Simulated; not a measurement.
**CH7BOSSi: vertical energies of changing the electron count**

What does it cost to change the electron count of CH7BOSSi? A script is to give vertical energies of changing the electron count; the system is CH7BOSSi. SMILES: CB[SiH](O)S.

All numbers are computed with an electronic-structure code through its Python package. Level of theory: PBE0/def2-SVPD.

### 1 Starting point

Bond lengths: C1–B2 1.540 Å, B2–Si3 1.933 Å, Si3–O4 1.704 Å, Si3–S5 2.135 Å, C1–H6 1.127 Å, C1–H7 1.074 Å, C1–H8 1.169 Å, B2–H9 1.227 Å, Si3–H10 1.516 Å, O4–H11 1.060 Å, S5–H12 1.444 Å. Angles (14 of 17 angles, heavy atoms first): C1–B2–Si3 119.3°, B2–Si3–O4 112.2°, B2–Si3–S5 111.0°, O4–Si3–S5 110.5°, C1–B2–H9 119.9°, Si3–B2–H9 120.8°, B2–C1–H6 111.3°, B2–C1–H7 112.7°, B2–C1–H8 107.1°, B2–Si3–H10 107.6°, O4–Si3–H10 106.0°, S5–Si3–H10 109.4°, Si3–O4–H11 100.3°, Si3–S5–H12 91.3°.

No structure file is read: the coordinates are typed or built in the script.

### 2 The code

The input, ch7bossi_ip.py:

```python
'''Removing and adding an electron on CH7BOSSi at fixed geometry.'''

import dft as az

BASIS_SET = 'def2-SVPD'
XC = 'pbe0'


def single_point(molecule, charge=0, unpaired=0):
    calc = molecule.calculation().basis(gaussian=BASIS_SET).functional(XC)
    if charge:
        calc = calc.charge(charge)
    if unpaired:
        calc = calc.spin('collinear', total=unpaired)
    report = calc.run(threads=1, pin='off').report
    if report['published_state_doubts']:
        print('  doubts:', report['published_state_doubts'])
    return report['free_energy_ev']


def main() -> None:
    mol = (
        az.Crystal.molecule()
        .atom('C', (-1.5115, -0.3064, 0.7757))
        .atom('B', (-0.0163, -0.0286, 1.0209))
        .atom('Si', (1.2043, -0.036, -0.478))
        .atom('O', (1.2661, -1.5549, -1.249))
        .atom('S', (0.7046, 1.4955, -1.8788))
        .atom('H', (-2.1094, -0.1989, 1.7254))
        .atom('H', (-1.6854, -1.2567, 0.3063))
        .atom('H', (-1.9082, 0.541, 0.0755))
        .atom('H', (0.3878, 0.1812, 2.1603))
        .atom('H', (2.5969, 0.2135, 0.0654))
        .atom('H', (0.2748, -1.6215, -1.6177))
        .atom('H', (0.8732, 2.5167, -0.872))
    )

    # total-energy differences at one geometry
    parent = single_point(mol, 0, 0)
    cation = single_point(mol, 1, 1)
    print(f'E(N)   = {parent:.5f} eV')
    print(f'E(N-1) = {cation:.5f} eV  (1 unpaired)')
    print(f'vertical ionisation energy {cation - parent:.3f} eV')
    anion = single_point(mol, -1, 1)
    print(f'E(N+1) = {anion:.5f} eV  (1 unpaired)')
    print(f'vertical electron affinity {parent - anion:.3f} eV' + ('' if anion < parent else ' (unbound in this basis)'))
    print(f'fundamental gap IP - EA = {cation + anion - 2 * parent:.3f} eV')


if __name__ == '__main__':
    main()
```

### 3 Launch

Launch:

```bash
> python ch7bossi_ip.py
```

The program printed:

```text
E(N)   = -22568.20399 eV
E(N-1) = -22559.08268 eV  (1 unpaired)
vertical ionisation energy 9.121 eV
E(N+1) = -22568.88874 eV  (1 unpaired)
vertical electron affinity 0.685 eV
fundamental gap IP - EA = 8.437 eV
```

It took 21 s on 1 thread of Intel Xeon Platinum 8559C (Emerald Rapids), shared host; peak memory 0.63 GiB.

### 4 The runs side by side

One row for each of the 3 runs:

```
run               system  unpaired or total moment  energy (eV)  <S²>  SCF cycles  CPU time (s)
  1             CH7BOSSi                   not set  -22568.2040  0.00          17           3.1
  2  CH7BOSSi, charge +1                         1  -22559.0827  0.76          31           9.4
  3  CH7BOSSi, charge -1                         1  -22568.8887  0.75          21           7.9
```

Totals carry meaning only in balanced differences at one level of theory.

### 5 Results

| quantity | value |
| --- | --- |
| vertical ionisation energy | 9.121 eV |
| vertical electron affinity | 0.685 eV |
| runs compared | 3 |

**Reading.** The ionisation energy is a difference of two total energies at the neutral geometry. The anion lies below the neutral molecule at this geometry. At this unrelaxed geometry removing an electron costs 9.12 eV and adding one releases 0.68 eV. The geometry is a force-field or estimated start, not a minimum of this method, and the basis set is short of its limit. All parts are taken at fixed geometry, without zero-point energy. At an unrelaxed start these energies can be a whole eV from those at the minimum, and a small affinity can change sign.
